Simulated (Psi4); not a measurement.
# P2H4 (SMILES PP), step by step

We compute a series of 15 runs (M06-2X/def2-SVP, UM06-2X/def2-SVP) of H4P2 and its partners. 

The results are computed with Psi4 1.11.

**1. The molecule**

P2H4 has 6 atoms, charge 0, and is taken as a singlet. As SMILES, `PP`. The shape is that of a PBE0-D4/def2-TZVP optimisation. This is one conformer, not always the lowest.

Bond lengths: P1–P2 2.227 Å, P1–H3 1.422 Å, P1–H4 1.422 Å, P2–H5 1.422 Å, P2–H6 1.422 Å. Angles: P1–P2–H5 93.6°, P1–P2–H6 93.6°, P2–P1–H3 93.6°, P2–P1–H4 93.6°, H5–P2–H6 92.0°, H3–P1–H4 92.0°.

**2. The energy at M06-2X/def2-SVP (density fitting) (run 1)**

The input, calc.inp:

```
memory 1.6 GB

molecule {
  P      0.68993901    -1.98194476    -0.15552446
  P     -0.69012798     1.98251168     0.14758761
  H     -0.93919388    -2.87540727     1.78579119
  H     -1.08111232    -2.63219952    -2.06906113
  H      0.95015430     2.88107645    -1.78182276
  H      1.07034088     2.62596342     2.07302956
  units bohr
  symmetry c1
}

set globals {
  basis def2-SVP
}

e = energy('m06-2x')
print_variables()
```

The run is started by

```
psi4 -n 1 calc.inp calc.out
```

calc.out:

```text
Psi4 1.11 release

   => Loading Basis Set <=

    Name: DEF2-SVP
    Role: ORBITAL
    Keyword: BASIS

         ---------------------------------------------------------
                                   SCF
                              RKS Reference
                        1 Threads,   1525 MiB Core
         ---------------------------------------------------------

  ==> Geometry <==

    Molecular point group: c1
    Full point group: C1

    Geometry (in Bohr), charge = 0, multiplicity = 1:

       Center              X                  Y                   Z               Mass
    ------------   -----------------  -----------------  -----------------  -----------------
         P            0.690024835310    -1.982202240930    -0.151919740760    30.973761998420
         P           -0.690042154690     1.982254199070     0.151192329240    30.973761998420
         H           -0.939108054690    -2.875664750930     1.789395909240     1.007825032230
         H           -1.081026494690    -2.632457000930    -2.065456410760     1.007825032230
         H            0.950240125310     2.880818969070    -1.778218040760     1.007825032230
         H            1.070426705310     2.625705939070     2.076634279240     1.007825032230

  Running in c1 symmetry.

  Rotational constants: A =      2.15258  B =      0.19476  C =      0.19342 [cm^-1]
  Rotational constants: A =  64532.86852  B =   5838.88252  C =   5798.62069 [MHz]
  Nuclear repulsion =   88.619053925091251

  Charge       = 0
  Multiplicity = 1
  Electrons    = 34
  Nalpha       = 17
  Nbeta        = 17

  ==> Algorithm <==

  SCF Algorithm Type is DF.
  DIIS enabled.
  MOM disabled.
  Fractional occupation disabled.
  Guess Type is SAD.
  Energy threshold   = 1.00e-06
  Density threshold  = 1.00e-06
  Integral threshold = 1.00e-12

  ==> Primary Basis <==

  Basis Set: DEF2-SVP
    Blend: DEF2-SVP
    Number of shells: 28
    Number of basis functions: 56
    Number of Cartesian functions: 58
    Spherical Harmonics?: true
    Max angular momentum: 2

  ==> DFT Potential <==

   => LibXC <=

    Version 7.1.2

   => Composite Functional: M06-2X <=

    Deriv               =              1
    GGA                 =           TRUE
    Meta                =           TRUE

    Exchange Hybrid     =           TRUE
    MP2 Hybrid          =          FALSE

   => Exchange Functionals <=

    1.0000   XC_HYB_MGGA_X_M06_2X

   => Exact (HF) Exchange <=

    0.5400               HF

   => Correlation Functionals <=

    1.0000   XC_MGGA_C_M06_2X

   => LibXC Density Thresholds  <==

    XC_MGGA_C_M06_2X:  1.00E-12
    XC_HYB_MGGA_X_M06_2X:  1.00E-15

   => Molecular Quadrature <=

    Radial Scheme          =       TREUTLER
    Pruning Scheme         =           NONE
    Nuclear Scheme         =       TREUTLER

    Blocking Scheme        =         OCTREE
    BS radius alpha        =              1
    Pruning alpha          =              1
    Radial Points          =             75
    Spherical Points       =            302
    Total Points           =         129350
    Total Blocks           =           1029
    Max Points             =            256
    Max Functions          =             55
    Weights Tolerance      =       1.00E-15

   => Loading Basis Set <=

    Name: (DEF2-SVP AUX)
    Role: JKFIT
    Keyword: DF_BASIS_SCF

  ==> Integral Setup <==

  DFHelper Memory: AOs need 0.009 GiB; user supplied 0.670 GiB.
  SCF_SUBTYPE=INCORE selected. In-core MEM_DF algorithm will be used.
  Using in-core AOs.

  ==> MemDFJK: Density-Fitted J/K Matrices <==

    J tasked:                   Yes
    K tasked:                   Yes
    wK tasked:                   No
    Memory [MiB]:               686
    Algorithm:                 Core
    Schwarz Cutoff:           1E-12
    Mask sparsity (%):       0.5740
    Fitting Condition:        1E-10

   => Auxiliary Basis Set <=

  Basis Set: (DEF2-SVP AUX)
    Blend: DEF2-UNIVERSAL-JKFIT
    Number of shells: 100
    Number of basis functions: 328
    Number of Cartesian functions: 390
    Spherical Harmonics?: true
    Max angular momentum: 4

  Cached 100.0% of DFT collocation blocks in 0.448 [GiB].

  Minimum eigenvalue in the overlap matrix is 9.5110654887E-03.
  Reciprocal condition number of the overlap matrix is 2.2002611626E-03.
    Using symmetric orthogonalization.

  ==> Pre-Iterations <==

  SCF Guess: Superposition of Atomic Densities via on-the-fly atomic UHF (no occupation information).

   -------------------------
    Irrep   Nso     Nmo
   -------------------------
     A         56      56
   -------------------------
    Total      56      56
   -------------------------

  ==> Iterations <==

                           Total Energy        Delta E     RMS |[F,P]|

   @DF-RKS iter SAD:  -684.50216513550163   -6.84502e+02   0.00000e+00
   @DF-RKS iter   1:  -684.80857710196938   -3.06412e-01   3.37734e-03 DIIS/ADIIS
   @DF-RKS iter   2:  -684.82831749536342   -1.97404e-02   1.73675e-03 DIIS/ADIIS
   @DF-RKS iter   3:  -684.83421300357475   -5.89551e-03   2.11185e-04 DIIS/ADIIS
   @DF-RKS iter   4:  -684.83431773152017   -1.04728e-04   6.27119e-05 DIIS
   @DF-RKS iter   5:  -684.83432785731850   -1.01258e-05   4.36535e-06 DIIS
   @DF-RKS iter   6:  -684.83432792952794   -7.22094e-08   3.66858e-07 DIIS
  Energy and wave function converged.

  ==> Post-Iterations <==

   Electrons on quadrature grid:
      Ntotal   =   34.0000041772 ; deviation = 4.177e-06

    Orbital Energies [Eh]
    ---------------------

    Doubly Occupied:

       1A    -78.034484     2A    -78.034474     3A     -6.856562
       4A     -6.856504     5A     -4.973513     6A     -4.973382
       7A     -4.973139     8A     -4.973121     9A     -4.970709
      10A     -4.970685    11A     -0.766867    12A     -0.659948
      13A     -0.471709    14A     -0.420014    15A     -0.392776
      16A     -0.380865    17A     -0.287224

    Virtual:

      18A      0.039740    19A      0.068600    20A      0.074654
      21A      0.076755    22A      0.122446    23A      0.328093
      24A      0.356871    25A      0.364812    26A      0.407890
      27A      0.427081    28A      0.434705    29A      0.476250
      30A      0.532555    31A      0.562824    32A      0.600627
      33A      0.626752    34A      0.645974    35A      0.684116
      36A      0.721988    37A      0.734346    38A      0.773812
      39A      0.807504    40A      0.818393    41A      0.879911
      42A      1.024231    43A      1.038859    44A      1.088291
      45A      1.510910    46A      1.529478    47A      1.542075
      48A      1.557264    49A      1.633220    50A      1.711136
      51A      1.735868    52A      1.743655    53A      2.119532
      54A      2.127874    55A      2.172258    56A      2.175032

    Final Occupation by Irrep:
              A
    DOCC [    17 ]
    NA   [    17 ]
    NB   [    17 ]

  @DF-RKS Final Energy:  -684.83432792952794

   => Energetics <=

    Nuclear Repulsion Energy =             88.6190539250912508
    One-Electron Energy =               -1122.5113044380996143
    Two-Electron Energy =                 371.7789481904514446
    DFT Exchange-Correlation Energy =     -22.7210256069710717
    Empirical Dispersion Energy =           0.0000000000000000
    VV10 Nonlocal Energy =                  0.0000000000000000
    Total Energy =                       -684.8343279295279444

Computation Completed

Properties will be evaluated at   0.000000,   0.000000,   0.000000 [a0]

Properties computed using the SCF density matrix

 Multipole Moments:

 ------------------------------------------------------------------------------------
     Multipole            Electronic (a.u.)      Nuclear  (a.u.)        Total (a.u.)
 ------------------------------------------------------------------------------------

 L = 1.  Multiply by 2.5417464519 to convert [e a0] to [Debye]
 Dipole X            :         -0.0001869            0.0002725            0.0000856
 Dipole Y            :          0.0007444           -0.0008175           -0.0000730
 Dipole Z            :         -0.0098421            0.0114446            0.0016025
 Magnitude           :                                                    0.0016064

 ------------------------------------------------------------------------------------

	total time  =          2 seconds =       0.03 minutes

  Variable Map:
  ----------------------------------------------------------------------------
  "CURRENT ENERGY"              =>    -684.834327929528
  "CURRENT REFERENCE ENERGY"    =>    -684.834327929528
  "DD SOLVATION ENERGY"         =>       0.000000000000
  "DFT FUNCTIONAL TOTAL ENERGY" =>    -684.834327929528
  "DFT TOTAL ENERGY"            =>    -684.834327929528
  "DFT VV10 ENERGY"             =>       0.000000000000
  "DFT XC ENERGY"               =>     -22.721025606971
  "GRID ELECTRONS ALPHA"        =>      17.000002088583
  "GRID ELECTRONS BETA"         =>      17.000002088583
  "GRID ELECTRONS TOTAL"        =>      34.000004177166
  "NUCLEAR REPULSION ENERGY"    =>      88.619053925091
  "ONE-ELECTRON ENERGY"         =>   -1122.511304438100
  "PCM POLARIZATION ENERGY"     =>       0.000000000000
  "PE ENERGY"                   =>       0.000000000000
  "SCF ITERATION ENERGY"        =>    -684.834327929528
  "SCF ITERATIONS"              =>       6.000000000000
  "SCF TOTAL ENERGY"            =>    -684.834327929528
  "TWO-ELECTRON ENERGY"         =>     371.778948190451
  "XC GRID RADIAL POINTS"       =>      75.000000000000
  "XC GRID SPHERICAL POINTS"    =>     302.000000000000
  "XC GRID TOTAL POINTS"        =>  129350.000000000000

  Array Variable Map:
  ----------------------------------------------------------------------------
  "CURRENT DIPOLE"              =>       0.000085603273 ... 0.001602460464 1 by 3
  "SCF DIPOLE"                  =>       0.000085603273 ... 0.001602460464 1 by 3
  "SCF TOTAL ENERGIES"          =>    -684.502165135502 ... -684.834327929528 1 by 7

    Psi4 run time: 0:00:02.72
```

Run time: 3.6 s. Hardware: 1 thread of Intel Xeon 6975P-C (Granite Rapids), shared host; peak memory 0.67 GiB.

**3. The distorted shape: a single-point energy at M06-2X/def2-SVP (density fitting) (run 2)**

The input, job.inp:

```
memory 1600 MB

molecule m {
  0 1
  P
  P 1 2.227162
  H 1 1.422006 2 93.57565
  H 1 1.422008 3 91.9723 2 -93.7511
  H 2 1.421958 1 93.61866 3 179.63744
  H 2 1.2087 5 91.97716 1 93.70863
  symmetry c1
}

set {
  reference rks
}

result, w = energy("m06-2x/def2-SVP", return_wfn=True)
```

The run is started by

```
psi4 job.inp job.out -n 1
```

job.out:

```text
Psi4 1.11 release

   => Loading Basis Set <=

    Name: DEF2-SVP
    Role: ORBITAL
    Keyword: BASIS

         ---------------------------------------------------------
                                   SCF
                              RKS Reference
                        1 Threads,   1525 MiB Core
         ---------------------------------------------------------

  ==> Geometry <==

    Molecular point group: c1
    Full point group: C1

    Geometry (in Angstrom), charge = 0, multiplicity = 1:

       Center              X                  Y                   Z               Mass
    ------------   -----------------  -----------------  -----------------  -----------------
         P           -0.003116231869     0.000004940902    -1.113377341415    30.973761998420
         P           -0.003116231869     0.000004940902     1.113784658585    30.973761998420
         H           -0.003116231869     1.419242755232    -1.202062686380     1.007825032230
         H            1.415004736512    -0.054638655128    -1.203120020858     1.007825032230
         H           -0.012096191349    -1.419089584099     1.203532322648     1.007825032230
         H           -1.208248302843     0.054181783814     1.189132194726     1.007825032230

  Running in c1 symmetry.

  Rotational constants: A =      2.31242  B =      0.19569  C =      0.19395 [cm^-1]
  Rotational constants: A =  69324.57948  B =   5866.71715  C =   5814.62117 [MHz]
  Nuclear repulsion =   89.767567621828164

  Charge       = 0
  Multiplicity = 1
  Electrons    = 34
  Nalpha       = 17
  Nbeta        = 17

  ==> Algorithm <==

  SCF Algorithm Type is DF.
  DIIS enabled.
  MOM disabled.
  Fractional occupation disabled.
  Guess Type is SAD.
  Energy threshold   = 1.00e-06
  Density threshold  = 1.00e-06
  Integral threshold = 1.00e-12

  ==> Primary Basis <==

  Basis Set: DEF2-SVP
    Blend: DEF2-SVP
    Number of shells: 28
    Number of basis functions: 56
    Number of Cartesian functions: 58
    Spherical Harmonics?: true
    Max angular momentum: 2

  ==> DFT Potential <==

   => LibXC <=

    Version 7.1.2

   => Composite Functional: M06-2X <=

    Deriv               =              1
    GGA                 =           TRUE
    Meta                =           TRUE

    Exchange Hybrid     =           TRUE
    MP2 Hybrid          =          FALSE

   => Exchange Functionals <=

    1.0000   XC_HYB_MGGA_X_M06_2X

   => Exact (HF) Exchange <=

    0.5400               HF

   => Correlation Functionals <=

    1.0000   XC_MGGA_C_M06_2X

   => LibXC Density Thresholds  <==

    XC_MGGA_C_M06_2X:  1.00E-12
    XC_HYB_MGGA_X_M06_2X:  1.00E-15

   => Molecular Quadrature <=

    Radial Scheme          =       TREUTLER
    Pruning Scheme         =           NONE
    Nuclear Scheme         =       TREUTLER

    Blocking Scheme        =         OCTREE
    BS radius alpha        =              1
    Pruning alpha          =              1
    Radial Points          =             75
    Spherical Points       =            302
    Total Points           =         129386
    Total Blocks           =           1029
    Max Points             =            256
    Max Functions          =             56
    Weights Tolerance      =       1.00E-15

   => Loading Basis Set <=

    Name: (DEF2-SVP AUX)
    Role: JKFIT
    Keyword: DF_BASIS_SCF

  ==> Integral Setup <==

  DFHelper Memory: AOs need 0.009 GiB; user supplied 0.669 GiB.
  SCF_SUBTYPE=INCORE selected. In-core MEM_DF algorithm will be used.
  Using in-core AOs.

  ==> MemDFJK: Density-Fitted J/K Matrices <==

    J tasked:                   Yes
    K tasked:                   Yes
    wK tasked:                   No
    Memory [MiB]:               685
    Algorithm:                 Core
    Schwarz Cutoff:           1E-12
    Mask sparsity (%):       0.5740
    Fitting Condition:        1E-10

   => Auxiliary Basis Set <=

  Basis Set: (DEF2-SVP AUX)
    Blend: DEF2-UNIVERSAL-JKFIT
    Number of shells: 100
    Number of basis functions: 328
    Number of Cartesian functions: 390
    Spherical Harmonics?: true
    Max angular momentum: 4

  Cached 100.0% of DFT collocation blocks in 0.449 [GiB].

  Minimum eigenvalue in the overlap matrix is 8.4431108350E-03.
  Reciprocal condition number of the overlap matrix is 1.9037638039E-03.
    Using symmetric orthogonalization.

  ==> Pre-Iterations <==

  SCF Guess: Superposition of Atomic Densities via on-the-fly atomic UHF (no occupation information).

   -------------------------
    Irrep   Nso     Nmo
   -------------------------
     A         56      56
   -------------------------
    Total      56      56
   -------------------------

  ==> Iterations <==

                           Total Energy        Delta E     RMS |[F,P]|

   @DF-RKS iter SAD:  -684.58516192034870   -6.84585e+02   0.00000e+00
   @DF-RKS iter   1:  -684.78032947889085   -1.95168e-01   3.56318e-03 ADIIS/DIIS
   @DF-RKS iter   2:  -684.80221230755217   -2.18828e-02   1.75603e-03 ADIIS/DIIS
   @DF-RKS iter   3:  -684.80822883833821   -6.01653e-03   2.23020e-04 ADIIS/DIIS
   @DF-RKS iter   4:  -684.80834413080731   -1.15292e-04   6.56323e-05 DIIS
   @DF-RKS iter   5:  -684.80835495630731   -1.08255e-05   5.99687e-06 DIIS
   @DF-RKS iter   6:  -684.80835505102539   -9.47181e-08   2.97433e-06 DIIS
   @DF-RKS iter   7:  -684.80835507141137   -2.03860e-08   3.27101e-07 DIIS
  Energy and wave function converged.

  ==> Post-Iterations <==

   Electrons on quadrature grid:
      Ntotal   =   33.9999981650 ; deviation = -1.835e-06

    Orbital Energies [Eh]
    ---------------------

    Doubly Occupied:

       1A    -78.033796     2A    -78.018315     3A     -6.855835
       4A     -6.846729     5A     -4.972762     6A     -4.972453
       7A     -4.970014     8A     -4.963799     9A     -4.963141
      10A     -4.960706    11A     -0.778377    12A     -0.674344
      13A     -0.481230    14A     -0.427900    15A     -0.394030
      16A     -0.379618    17A     -0.286201

    Virtual:

      18A      0.039414    19A      0.070454    20A      0.074473
      21A      0.094403    22A      0.143531    23A      0.315944
      24A      0.353712    25A      0.368397    26A      0.400332
      27A      0.428436    28A      0.433327    29A      0.476375
      30A      0.532426    31A      0.563493    32A      0.602682
      33A      0.630652    34A      0.660710    35A      0.691598
      36A      0.726791    37A      0.756648    38A      0.781317
      39A      0.811137    40A      0.826450    41A      0.896834
      42A      1.031086    43A      1.079630    44A      1.170021
      45A      1.519417    46A      1.545842    47A      1.562129
      48A      1.575823    49A      1.661040    50A      1.724502
      51A      1.775554    52A      1.805866    53A      2.125365
      54A      2.172831    55A      2.174855    56A      2.432279

    Final Occupation by Irrep:
              A
    DOCC [    17 ]
    NA   [    17 ]
    NB   [    17 ]

  @DF-RKS Final Energy:  -684.80835507141137

   => Energetics <=

    Nuclear Repulsion Energy =             89.7675676218281637
    One-Electron Energy =               -1124.7648018428471914
    Two-Electron Energy =                 372.9409144195558383
    DFT Exchange-Correlation Energy =     -22.7520352699482906
    Empirical Dispersion Energy =           0.0000000000000000
    VV10 Nonlocal Energy =                  0.0000000000000000
    Total Energy =                       -684.8083550714113699

Computation Completed

Properties will be evaluated at   0.000000,   0.000000,   0.000000 [a0]

Properties computed using the SCF density matrix

 Multipole Moments:

 ------------------------------------------------------------------------------------
     Multipole            Electronic (a.u.)      Nuclear  (a.u.)        Total (a.u.)
 ------------------------------------------------------------------------------------

 L = 1.  Multiply by 2.5417464519 to convert [e a0] to [Debye]
 Dipole X            :         -0.2606380            0.1853010           -0.0753370
 Dipole Y            :          0.0126320           -0.0002938            0.0123382
 Dipole Z            :          0.0262397           -0.0121102            0.0141295
 Magnitude           :                                                    0.0776372

 ------------------------------------------------------------------------------------

	total time  =          3 seconds =       0.05 minutes

    Psi4 run time: 0:00:02.67
```

Run time: 3.6 s. Hardware: 1 thread of Intel Xeon 6975P-C (Granite Rapids), shared host; peak memory 0.67 GiB.

Runs 3 to 14 aren't shown in full; the table further down has their settings and results.

(Part 1 of 2 ends here.)
